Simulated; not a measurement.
# k/cubic: the cell at several levels of theory, part 3 of 3

The system is k/cubic built on the cubic fluorite host prototype, a generated structure that needn't be the ground state.

Plane waves. Earlier steps stand in the parts before.

## (4) Relaxing with PBEsol

It starts from the cell of step 2.

input.yaml reads:

```yaml
crystal:
  lattice:
    - [3.6765934076, -5.134808329, 0.0]
    - [3.6765934076, 5.134808329, 0.0]
    - [0.0, 0.0, 3.585188519]
  atoms:
    - { symbol: Sn, position: [0.0, 0.5, 0.0] }
    - { symbol: O, position: [0.3752388253, 0.1267535176, 0.5] }
    - { symbol: O, position: [0.1267535176, 0.3752388253, 0.5] }
    - { symbol: Hf, position: [0.5, 0.5, 0.5] }
    - { symbol: O, position: [0.8741916746, 0.1258083254, 0.0] }
    - { symbol: O, position: [0.6244030321, 0.3755969679, 0.0] }
    - { symbol: Sn, position: [0.0, 0.0, 0.5] }
    - { symbol: O, position: [0.3755969679, 0.6244030321, 0.0] }
    - { symbol: O, position: [0.1258083254, 0.8741916746, 0.0] }
    - { symbol: Sn, position: [0.5, 0.0, 0.0] }
    - { symbol: O, position: [0.8732464824, 0.6247611747, 0.5] }
    - { symbol: O, position: [0.6247611747, 0.8732464824, 0.5] }
kpoints:
  mp_grid: { grid: [4, 4, 6] }
hamiltonian:
  xc: pbesol
scf:
  occupations: { method: fermi_dirac, width: 0.02 }
relax:
  f_tol: 0.005
  cell: {}
```

Output:

```text
Engine: dft, x86_64-unknown-linux-gnu
Pseudopotentials: kind: paw
Pseudopotential: Sn, paw, valence charge 14, recommended cutoff 420 eV (normal), Sn.paw
Pseudopotential: O, paw, valence charge 6, recommended cutoff 420 eV (normal), O.paw
Pseudopotential: Hf, paw, valence charge 26, recommended cutoff 420 eV (normal), Hf.paw
Functional definition: PBEsol
  exchange = pbesol_x
  correlation = pbesol_c
Crystal: 12 atoms, lattice volume = 135.367 Å³
Basis set: ecut = 420 eV, 2623 PW (Γ), exchange–correlation on 90×90×48 points (8 copies of the dense FFT grid, shifted against one another)
Bands: 70, of which v1, the nominal top of the filled ones, is band 58 counted from 1 (57 counted from 0)
Symmetry: 8 space group operations
Space group: Cmmm (ITA 65), of the structure as read, at distance tolerance 5.1e-5 Å
k-points: 28 of 96
Non-local potential: Sn, projectors of the file, l = 0: 2, l = 1: 2, l = 2: 2, l = 3: 2
Non-local potential: O, projectors of the file, l = 0: 2, l = 1: 2, l = 2: 1
Non-local potential: Hf, projectors of the file, l = 0: 3, l = 1: 2, l = 2: 2, l = 3: 3
PAW form: soft (Blöchl's): semilocal exchange-correlation on the pseudo side does not see the compensation charge
PAW frozen core: Sn, regenerated for the run's functional, and the local potential with it (the file was generated under x = pbe(κ = 0.804, μ = 0.2195149727645171), c = pbe(β = 0.06672455060314922))
PAW frozen core: O, regenerated for the run's functional, and the local potential with it (the file was generated under x = pbe(κ = 0.804, μ = 0.2195149727645171), c = pbe(β = 0.06672455060314922))
PAW frozen core: Hf, regenerated for the run's functional, and the local potential with it (the file was generated under x = pbe(κ = 0.804, μ = 0.2195149727645171), c = pbe(β = 0.06672455060314922))
PAW one-centre angular grid: Sn, 590 points (default); XC on 64 Gauss nodes
PAW one-centre angular grid: O, 110 points (default); XC on 64 Gauss nodes
PAW one-centre angular grid: Hf, 590 points (default); XC on 64 Gauss nodes
Initial density: superposition of atomic densities (neutral atoms: chi_scale 0, normalization atom), corrected by the library's trained network
Initial wavefunctions: pseudopotential atomic-orbital guess
Functional: x = pbesol(κ = 0.804, μ = 0.12345679012345678), c = pbesol(β = 0.046)
SCF iter   1: F=—  HF=-37937.409422 eV  |F-HF|=—  |Δ(HF+E_count)|=         —  Δρ=1.37e-2  dr2=1.90e-1  ethr=1.77e-3  ⟨swp⟩=6.1  Hψ=7348  notcnv=0  defer=1
preconditioner: auto → Resta (q_TF=auto, 2.659 Å⁻¹)  ε∞=4.6  [insulator: Δε(μ)=0.562 eV  Ē_g=18.069 eV  σ=0.020 eV  W_gap=1.00  n_scr=40 (ndim 8)  ℏωp=34.1 eV  f_vac=0.046  D(μ)=0.00/eV (n_scr^D=0)  ε∞_Penn≈4.6]
SCF iter   2: F=—  HF=-37937.357910 eV  |F-HF|=—  |Δ(HF+E_count)|=   5.15e-2  Δρ=2.89e-3  dr2=7.36e-3  ethr=1.64e-4  ⟨swp⟩=2.0  Hψ=3312  notcnv=0  defer=196
SCF iter   3: F=—  HF=-37937.357015 eV  |F-HF|=—  |Δ(HF+E_count)|=   8.95e-4  Δρ=1.36e-3  dr2=1.96e-3  ethr=6.35e-6  ⟨swp⟩=2.0  Hψ=3413  notcnv=0  defer=196
SCF iter   4: F=—  HF=-37937.357312 eV  |F-HF|=—  |Δ(HF+E_count)|=   2.97e-4  Δρ=7.49e-4  dr2=5.48e-4  ethr=1.69e-6  ⟨swp⟩=2.1  Hψ=2755  notcnv=0  defer=196
SCF iter   5: F=—  HF=-37937.357563 eV  |F-HF|=—  |Δ(HF+E_count)|=   2.51e-4  Δρ=2.06e-4  dr2=4.21e-5  ethr=4.72e-7  ⟨swp⟩=2.0  Hψ=2750  notcnv=0  defer=196
SCF iter   6: F=—  HF=-37937.357032 eV  |F-HF|=—  |Δ(HF+E_count)|=   5.31e-4  Δρ=7.50e-5  dr2=6.95e-6  ethr=3.63e-8  ⟨swp⟩=2.0  Hψ=3377  notcnv=0  defer=196
SCF iter   7: F=—  HF=-37937.357034 eV  |F-HF|=—  |Δ(HF+E_count)|=   1.97e-6  Δρ=4.09e-5  dr2=2.30e-6  ethr=5.99e-9  ⟨swp⟩=2.0  Hψ=3360  notcnv=0  defer=196
SCF iter   8: F=—  HF=-37937.357034 eV  |F-HF|=—  |Δ(HF+E_count)|=   4.30e-8  Δρ=1.02e-5  dr2=2.13e-7  ethr=1.98e-9  ⟨swp⟩=2.0  Hψ=2768  notcnv=0  defer=196
SCF iter   9: F=-37937.357034 eV  HF=-37937.357034 eV  |F-HF|=6.96e-9  |Δ(HF+E_count)|=   1.73e-7  Δρ=3.43e-6  dr2=2.18e-8  ethr=8.62e-11  ⟨swp⟩=5.0  Hψ=6624  notcnv=0
SCF 1 converged in 9 iterations: F = -37937.357034 eV  dr2 = 2.18e-8
relax step   1: F+E_penalty+E_count = -37937.35703437 eV  Δ(F+E_penalty+E_count) = +0.000e0 eV  max|allowed force component| = 4.369e-2 eV/Å  Δτ_max = 0.0000 Å  P = -6.889 GPa  Ω = 135.367 Å³  (9 SCF iters, dr2 threshold 1.00e-7 eV, accepted)
Crystal: 12 atoms, lattice volume = 130.456 Å³
Basis set: ecut = 420 eV, 2523 PW (Γ), exchange–correlation on 90×90×48 points (8 copies of the dense FFT grid, shifted against one another)
Initial density: handed on by an earlier stage of this run
Initial wavefunctions: those handed on with the density
iter 1 solved again at ethr=7.08e-5 eV; its pass at ethr=3.10e-3 eV (dr2=8.22e-2 eV) is discarded
SCF iter   1: F=—  HF=-37937.505783 eV  |F-HF|=—  |Δ(HF+E_count)|=         —  Δρ=6.79e-3  dr2=8.23e-2  ethr=7.08e-5  ⟨swp⟩=3.8  Hψ=8525  notcnv=0
preconditioner: auto → Resta (q_TF=auto, 2.675 Å⁻¹)  ε∞=4.6  [insulator: Δε(μ)=0.999 eV  Ē_g=18.398 eV  σ=0.020 eV  W_gap=1.00  n_scr=40 (ndim 8)  ℏωp=34.7 eV  f_vac=0.038  D(μ)=0.00/eV (n_scr^D=0)  ε∞_Penn≈4.6]
SCF iter   2: F=—  HF=-37937.485030 eV  |F-HF|=—  |Δ(HF+E_count)|=   2.08e-2  Δρ=2.27e-3  dr2=1.36e-2  ethr=7.08e-5  ⟨swp⟩=4.5  Hψ=3154  notcnv=0
SCF iter   3: F=—  HF=-37937.481209 eV  |F-HF|=—  |Δ(HF+E_count)|=   3.82e-3  Δρ=1.01e-3  dr2=2.38e-3  ethr=1.18e-5  ⟨swp⟩=4.2  Hψ=3400  notcnv=0
SCF iter   4: F=—  HF=-37937.480781 eV  |F-HF|=—  |Δ(HF+E_count)|=   4.28e-4  Δρ=5.28e-4  dr2=3.71e-4  ethr=2.05e-6  ⟨swp⟩=3.4  Hψ=3973  notcnv=0
SCF iter   5: F=—  HF=-37937.481063 eV  |F-HF|=—  |Δ(HF+E_count)|=   2.82e-4  Δρ=2.79e-4  dr2=1.11e-4  ethr=3.20e-7  ⟨swp⟩=2.0  Hψ=3215  notcnv=0  defer=1
SCF iter   6: F=—  HF=-37937.481099 eV  |F-HF|=—  |Δ(HF+E_count)|=   3.61e-5  Δρ=1.23e-4  dr2=2.12e-5  ethr=9.56e-8  ⟨swp⟩=2.0  Hψ=2409  notcnv=0  defer=1
SCF iter   7: F=—  HF=-37937.481106 eV  |F-HF|=—  |Δ(HF+E_count)|=   6.37e-6  Δρ=4.55e-5  dr2=2.74e-6  ethr=1.83e-8  ⟨swp⟩=2.0  Hψ=3388  notcnv=0  defer=1
SCF iter   8: F=-37937.481108 eV  HF=-37937.481107 eV  |F-HF|=4.16e-7  |Δ(HF+E_count)|=   1.66e-6  Δρ=1.57e-5  dr2=3.33e-7  ethr=1.03e-9  ⟨swp⟩=5.0  Hψ=6694  notcnv=0
SCF 2 converged in 8 iterations: F = -37937.481108 eV  dr2 = 3.33e-7
relax step   2: F+E_penalty+E_count = -37937.48110772 eV  Δ(F+E_penalty+E_count) = -1.241e-1 eV  max|allowed force component| = 7.482e-2 eV/Å  Δτ_max = 0.0025 Å  P = +1.095 GPa  Ω = 130.456 Å³  energy of the carried Pulay correction = +3.153e-2 eV  (8 SCF iters, dr2 threshold 1.20e-6 eV, accepted)
Crystal: 12 atoms, lattice volume = 131.075 Å³
Basis set: ecut = 420 eV, 2539 PW (Γ), exchange–correlation on 90×90×48 points (8 copies of the dense FFT grid, shifted against one another)
iter 1 solved again at ethr=2.03e-6 eV; its pass at ethr=3.10e-3 eV (dr2=2.35e-3 eV) is discarded
SCF iter   1: F=—  HF=-37937.480280 eV  |F-HF|=—  |Δ(HF+E_count)|=         —  Δρ=9.94e-4  dr2=2.37e-3  ethr=2.03e-6  ⟨swp⟩=2.4  Hψ=8069  notcnv=0
preconditioner: auto → Resta (q_TF=auto, 2.673 Å⁻¹)  ε∞=4.6  [insulator: Δε(μ)=0.904 eV  Ē_g=18.351 eV  σ=0.020 eV  W_gap=1.00  n_scr=40 (ndim 8)  ℏωp=34.6 eV  f_vac=0.045  D(μ)=0.00/eV (n_scr^D=0)  ε∞_Penn≈4.6]
SCF iter   2: F=—  HF=-37937.480129 eV  |F-HF|=—  |Δ(HF+E_count)|=   1.50e-4  Δρ=3.96e-4  dr2=4.18e-4  ethr=2.03e-6  ⟨swp⟩=2.4  Hψ=2558  notcnv=0
SCF iter   3: F=—  HF=-37937.479848 eV  |F-HF|=—  |Δ(HF+E_count)|=   2.81e-4  Δρ=2.04e-4  dr2=9.06e-5  ethr=3.60e-7  ⟨swp⟩=2.4  Hψ=2832  notcnv=0
SCF iter   4: F=—  HF=-37937.479833 eV  |F-HF|=—  |Δ(HF+E_count)|=   1.54e-5  Δρ=7.41e-5  dr2=6.71e-6  ethr=7.81e-8  ⟨swp⟩=2.0  Hψ=2477  notcnv=0
SCF iter   5: F=—  HF=-37937.479834 eV  |F-HF|=—  |Δ(HF+E_count)|=   1.46e-6  Δρ=4.26e-5  dr2=2.36e-6  ethr=1.03e-9  ⟨swp⟩=5.0  Hψ=7086  notcnv=0
SCF iter   6: F=-37937.479835 eV  HF=-37937.479835 eV  |F-HF|=8.23e-7  |Δ(HF+E_count)|=   1.04e-6  Δρ=3.02e-5  dr2=1.10e-6  ethr=1.03e-9  ⟨swp⟩=5.0  Hψ=6751  notcnv=0
SCF 3 converged in 6 iterations: F = -37937.479835 eV  dr2 = 1.10e-6
relax step   3: F+E_penalty+E_count = -37937.47983462 eV  Δ(F+E_penalty+E_count) = +1.273e-3 eV  max|allowed force component| = 1.730e-2 eV/Å  Δτ_max = 0.0044 Å  P = -0.053 GPa  Ω = 131.075 Å³  energy of the carried Pulay correction = +2.749e-2 eV  (6 SCF iters, dr2 threshold 1.20e-6 eV, accepted)
[... 8 lines left out ...]
relax step   4: F+E_penalty+E_count = -37937.47994478 eV  Δ(F+E_penalty+E_count) = -1.102e-4 eV  max|allowed force component| = 2.319e-3 eV/Å  Δτ_max = 0.0009 Å  P = -0.021 GPa  Ω = 131.059 Å³  energy of the carried Pulay correction = +2.759e-2 eV  (4 SCF iters, dr2 threshold 6.19e-8 eV, accepted)
[... 8 lines left out ...]
relax step   5: F+E_penalty+E_count = -37937.48007224 eV  Δ(F+E_penalty+E_count) = -1.275e-4 eV  max|allowed force component| = 1.310e-3 eV/Å  Δτ_max = 0.0001 Å  P = +0.000 GPa  Ω = 131.046 Å³  energy of the carried Pulay correction = +2.767e-2 eV  (4 SCF iters, dr2 threshold 5.74e-8 eV, accepted)
[... 10 lines left out ...]
relax step   6: F+E_penalty+E_count = -37937.45645176 eV  Δ(F+E_penalty+E_count) = +2.362e-2 eV  max|allowed force component| = 1.375e-3 eV/Å  Δτ_max = 0.0000 Å  P = -0.269 GPa  Ω = 131.046 Å³  stress off target by 2.89e-1 GPa  SCF on the basis re-selected at this cell (its energy is not comparable with the rows above)  (7 SCF iters)
[... 11 lines left out ...]
relax step   7: F+E_penalty+E_count = -37937.45761870 eV  Δ(F+E_penalty+E_count) = -1.167e-3 eV  max|allowed force component| = 1.040e-3 eV/Å  Δτ_max = 0.0003 Å  P = -0.003 GPa  Ω = 130.890 Å³  energy of the carried Pulay correction = +1.030e-3 eV  (5 SCF iters, dr2 threshold 2.08e-7 eV, accepted)
iter 1 solved again at ethr=8.11e-8 eV; its pass at ethr=3.10e-3 eV (dr2=9.41e-5 eV) is discarded
SCF iter   1: F=—  HF=-37937.456501 eV  |F-HF|=—  |Δ(HF+E_count)|=         —  Δρ=1.68e-5  dr2=1.89e-7  ethr=8.11e-8  ⟨swp⟩=3.7  Hψ=12592  notcnv=0
preconditioner: auto → Resta (q_TF=auto, 2.674 Å⁻¹)  ε∞=4.6  [insulator: Δε(μ)=0.921 eV  Ē_g=18.362 eV  σ=0.020 eV  W_gap=1.00  n_scr=40 (ndim 8)  ℏωp=34.7 eV  f_vac=0.044  D(μ)=0.00/eV (n_scr^D=0)  ε∞_Penn≈4.6]
SCF iter   2: F=—  HF=-37937.456732 eV  |F-HF|=—  |Δ(HF+E_count)|=   2.31e-4  Δρ=8.48e-6  dr2=6.64e-8  ethr=1.63e-10  ⟨swp⟩=3.0  Hψ=3867  notcnv=0
SCF iter   3: F=—  HF=-37937.456732 eV  |F-HF|=—  |Δ(HF+E_count)|=   2.21e-8  Δρ=4.60e-6  dr2=2.59e-8  ethr=5.72e-11  ⟨swp⟩=2.0  Hψ=2426  notcnv=0
SCF iter   4: F=—  HF=-37937.456732 eV  |F-HF|=—  |Δ(HF+E_count)|=   1.82e-8  Δρ=2.03e-6  dr2=4.87e-9  ethr=2.23e-11  ⟨swp⟩=2.0  Hψ=2719  notcnv=0
SCF iter   5: F=—  HF=-37937.456732 eV  |F-HF|=—  |Δ(HF+E_count)|=  8.59e-10  Δρ=7.54e-7  dr2=6.12e-10  ethr=4.19e-12  ⟨swp⟩=2.0  Hψ=2926  notcnv=0
SCF iter   6: F=-37937.456732 eV  HF=-37937.456732 eV  |F-HF|=7.28e-11  |Δ(HF+E_count)|=  5.68e-10  Δρ=2.54e-7  dr2=7.60e-11  ethr=1.00e-12  ⟨swp⟩=3.1  Hψ=8199  notcnv=0
SCF 8 converged in 6 iterations: F = -37937.456732 eV  dr2 = 7.60e-11
relax step   8: F+E_penalty+E_count = -37937.45673227 eV  Δ(F+E_penalty+E_count) = +8.864e-4 eV  max|allowed force component| = 1.044e-3 eV/Å  Δτ_max = 0.0000 Å  P = -0.009 GPa  Ω = 130.890 Å³  stress off target by 1.11e-2 GPa  SCF on the basis re-selected at this cell (its energy is not comparable with the rows above)  (6 SCF iters)
basis re-selected at this cell: Δ(F+E_penalty+E_count) = +8.864e-4 eV, ΔP = -0.006 GPa vs the last step (what re-selecting the basis moved, of the pressure what is left beyond the Pulay correction that the steps carried, after the strain that the cell walked since its last selection, with what the two solves' SCF thresholds leave and, on support functions, any second-order correction that the steps lacked; it is no measure of the basis error at this ecutwfc). This SCF's stress stands 1.11e-2 GPa from its target on what of the cell is left free (relax.cell.stress_tol is 5.00e-2 GPa) and its largest allowed force component is 1.04e-3 eV/Å (relax.f_tol is 5.00e-3 eV/Å): within both
SCF converged after 6 iterations
Free energy (F): -37937.456732 eV
Harris-Foulkes:  -37937.456732 eV  (|F-HF|=7.28e-11)
Internal energy: -37937.456732 eV  (E = F + TS)
E sigma→0 (E₀):  -37937.456732 eV
Fermi energy:    13.052760 eV
--- Per-component energies (eV) ---
  E_band       = -30.553021
  E_kinetic    = 2394.817631
  E_local      = -10118.498720  (includes V_loc(G=0)·N_el)
  E_nonlocal   = -932.943428
  E_hartree    = 4951.993418
  E_xc         = -2011.317594
  E_vxc        = -1299.035424  (∫ρ·V_xc dr)
  E_paw        = -20253.941384  (= ΣΔE_a)
  E_vpaw       = 21.101038  (= ΣTr[D̂ρ^β])
  E_aug_tail   = 0.019607  (compensation charges beyond the density's cutoff)
  E_ewald      = -11969.974176
  E_core_change = 2.387914  (= ΣΔE_core)
  E_smearing   = -0.000000  (= −TS)
  E_closure    = -0.000000  (closes the sum)
  Σ components = -37937.456732   (vs F -37937.456732, Δ=0.00e0)
--- Forces (eV/Å), atoms counted from 1 ---
  atom   1  Sn     0.00000000    -0.00000000     0.00000000
  atom   2  O     -0.00044799     0.00078701     0.00000000
  atom   3  O     -0.00044799    -0.00078701    -0.00000000
  atom   4  Hf     0.00000000    -0.00000000     0.00000000
  atom   5  O     -0.00000000     0.00104421    -0.00000000
  atom   6  O      0.00000000    -0.00000334     0.00000000
  atom   7  Sn     0.00000000     0.00000000     0.00000000
  atom   8  O     -0.00000000     0.00000334    -0.00000000
  atom   9  O      0.00000000    -0.00104421     0.00000000
  atom  10  Sn    -0.00000000     0.00000000     0.00000000
  atom  11  O      0.00044799     0.00078701     0.00000000
  atom  12  O      0.00044799    -0.00078701    -0.00000000
  max |Σ_I F_I| component: 8.67e-19 eV/Å
--- Stress (GPa, compression-positive) ---
       -0.011142       0.000000       0.000000
        0.000000      -0.009145       0.000000
        0.000000       0.000000      -0.005462
  P = ⅓ Tr σ = -0.0086 GPa (-0.086 kbar)
--- Band table (eV; the first three rows and the last of 28) ---
  k-point 0: bands = ["-48.2697", "-17.0500", "-17.0360", "-16.9009", "-8.4487", "-8.2418", "-8.2164", "-7.8925", "-7.8861", "-7.8824", "-7.8526", "-7.8149", "-7.8102", "-7.7975", "-7.7426", "-7.7394", "-7.7304", "-7.7213", "-7.7055", "-6.8401", "-5.1145", "-4.5448", "-4.5046", "-4.4879", "-4.2156", "-3.2147", "-3.1019", "1.8376", "1.8411", "1.8575", "1.8599", "1.8699", "1.8774", "1.9293", "4.4325", "6.6075", "7.2649", "7.4116", "8.0881", "8.3565", "8.6192", "8.7338", "8.7546", "8.9233", "9.1704", "9.5584", "9.7281", "9.9407", "9.9497", "10.0907", "10.1510", "10.2965", "11.5059", "11.5846", "11.5908", "12.1508", "12.2183", "12.5089", "13.5101", "15.4330", "17.3577", "17.5490", "18.2360", "19.5630", "19.8411", "20.2643", "20.4362", "20.8776", "20.9490", "21.0233"]
  k-point 1: bands = ["-48.2683", "-17.0335", "-17.0319", "-16.9754", "-8.3797", "-8.1776", "-8.1735", "-7.9759", "-7.9475", "-7.9059", "-7.8661", "-7.8603", "-7.8053", "-7.8030", "-7.7620", "-7.7538", "-7.7391", "-7.7364", "-7.7249", "-6.6428", "-4.8223", "-4.4962", "-4.4900", "-4.3362", "-4.0867", "-3.4685", "-3.1200", "1.8441", "1.8456", "1.8582", "1.8610", "1.8655", "1.8696", "1.9133", "4.5184", "5.8758", "7.0710", "7.4767", "7.5823", "7.8134", "8.0970", "8.6303", "8.6536", "8.8353", "9.2906", "9.4299", "9.4948", "9.5943", "10.5069", "10.8086", "11.0146", "11.0464", "11.1163", "11.2910", "11.4129", "11.8867", "11.9623", "12.4715", "14.5444", "15.8935", "17.2536", "17.3734", "18.3548", "19.5302", "20.1165", "20.2254", "20.3349", "20.7734", "21.1543", "21.1557"]
  k-point 2: bands = ["-48.2655", "-17.1197", "-17.0238", "-17.0001", "-8.2304", "-8.1376", "-8.1288", "-8.1178", "-8.1013", "-8.0443", "-7.8575", "-7.8322", "-7.7901", "-7.7771", "-7.7751", "-7.7691", "-7.7527", "-7.7490", "-7.7299", "-6.0518", "-4.5636", "-4.4785", "-4.1817", "-4.1811", "-3.9305", "-3.8109", "-3.1918", "1.8462", "1.8546", "1.8548", "1.8584", "1.8640", "1.8691", "1.8866", "4.7550", "4.8041", "6.2744", "6.5880", "7.1494", "7.4883", "8.0581", "8.4414", "8.7732", "8.8282", "9.1229", "9.4220", "9.5663", "9.7447", "9.8843", "10.6420", "10.6703", "11.2664", "11.6785", "11.7349", "11.9707", "11.9992", "12.1615", "12.3742", "16.0579", "16.4479", "17.0457", "17.0557", "18.2482", "18.9274", "19.8403", "20.3881", "20.8609", "20.9792", "21.7712", "22.0030"]
  k-point 27: bands = ["-48.2641", "-17.1884", "-17.0198", "-16.9833", "-8.4749", "-8.3663", "-8.3372", "-8.0737", "-7.8610", "-7.8283", "-7.8255", "-7.8051", "-7.7914", "-7.7824", "-7.7447", "-7.7200", "-7.7195", "-7.7100", "-7.6933", "-5.1557", "-4.9434", "-4.6960", "-4.5343", "-4.2240", "-4.0703", "-3.2172", "-3.1937", "1.8433", "1.8543", "1.8550", "1.8562", "1.8623", "1.8644", "1.8782", "3.9547", "4.8574", "6.5100", "6.9935", "7.3411", "7.3620", "7.6453", "8.5566", "8.7498", "8.8026", "9.1313", "9.4224", "9.4312", "9.7865", "10.0404", "10.0603", "10.0704", "10.1771", "11.8608", "12.0666", "12.1868", "12.3772", "12.4718", "12.5490", "14.4273", "16.0283", "17.3997", "18.1774", "19.1463", "20.0506", "20.2706", "20.3277", "20.5501", "20.6015", "20.9179", "21.0347"]
--- Relaxed structure (6 steps of the walk, 6 accepted, 2 SCFs on fresh bases) ---
  F+E_penalty+E_count = -37937.45673227 eV   max|allowed force component| = 1.044e-3 eV/Å   (the final SCF, on the basis selected at the relaxed cell)
  cell:  # Å, volume = 130.8897 Å³
    - [3.633682211708919, -5.077259758355954, -7.263130521537514e-34]
    - [3.633682211708919, 5.077259758355954, -4.975981848149173e-34]
    - [-5.967406935023608e-34, 7.984581545884962e-35, 3.547310572986078]
  atoms:
    - { symbol: Sn, position: [-7.250537656707963e-69, 0.49999999999999994, -1.0446101248918748e-35] }
    - { symbol: O, position: [0.37498951434626204, 0.12643728478244595, 0.4999999999999999] }
    - { symbol: O, position: [0.12643728478244595, 0.37498951434626204, 0.4999999999999999] }
    - { symbol: Hf, position: [0.49999999999999994, 0.49999999999999994, 0.4999999999999999] }
    - { symbol: O, position: [0.8741692435839115, 0.12583075641608837, -5.965360909305751e-35] }
    - { symbol: O, position: [0.62469769590637, 0.37530230409362986, -2.607919009492442e-35] }
    - { symbol: Sn, position: [5.096787140777416e-21, -1.81901483110576e-22, 0.4999999999999999] }
    - { symbol: O, position: [0.37530230409362986, 0.62469769590637, -6.636849289268411e-35] }
    - { symbol: O, position: [0.12583075641608837, 0.8741692435839115, -5.293872529343093e-35] }
    - { symbol: Sn, position: [0.49999999999999994, -1.0061541819976524e-68, -3.313506408750086e-35] }
    - { symbol: O, position: [0.8735627152175541, 0.6250104856537381, 0.4999999999999999] }
    - { symbol: O, position: [0.6250104856537381, 0.8735627152175541, 0.4999999999999999] }
```

Run time: 34 s. Hardware: 1 × NVIDIA H100 80GB HBM3 with 2 threads of AMD EPYC 7R13 (Zen 3), shared host; peak host memory 1.3 GiB.

Ionic steps:

```csv
step,energy change (meV/atom),largest force (eV/Å),pressure (GPa),volume (Å³/atom)
1,0.0,0.0437,-6.89,11.281
2,-10.3,0.0748,1.10,10.871
3,-10.2,0.0173,-0.05,10.923
4,-10.2,0.0023,-0.02,10.922
5,-10.3,0.0013,0.00,10.921
6,-8.3,0.0014,-0.27,10.921
7,-8.4,0.0010,0.00,10.907
8,-8.3,0.0010,-0.01,10.907
```

Steps 6, 8 solve the same cell on a plane-wave basis chosen anew, so the energy can jump there without a move.

The table lists every geometry solved, with passes on a fresh basis, whose energies don't compare exactly with the rows above.

|  | before | after | change |
| --- | --- | --- | --- |
| a (Å) | 7.353 | 7.267 | -1.17 % |
| b (Å) | 10.270 | 10.155 | -1.12 % |
| c (Å) | 3.585 | 3.547 | -1.06 % |
| volume (Å³/atom) | 11.281 | 10.907 | -3.31 % |
| shortest distance (Å) | 2.201 | 2.179 | -1.00 % |
| space group | Cmmm | Cmmm | same |

## (5) All levels compared

This closing draws on all 3 parts.

| level | a (Å) | b (Å) | c (Å) | volume (Å³/atom) | space group | SCF geometries |
| --- | --- | --- | --- | --- | --- | --- |
| PBE | 7.353 | 10.270 | 3.585 | 11.281 | Cmmm | 15 |
| r2SCAN | 7.236 | 10.136 | 3.550 | 10.848 | Cmmm | 7 |
| PBEsol | 7.267 | 10.155 | 3.547 | 10.907 | Cmmm | 8 |

In words: From the start to the first minimum the volume moved by +33.6 %. r2SCAN gives the smallest cell and PBE the largest; they differ by 4.0 % in volume, a mean of 1.3 % in length. The meshes differ: PBE 4×4×8, r2SCAN 4×4×6, PBEsol 4×4×6.
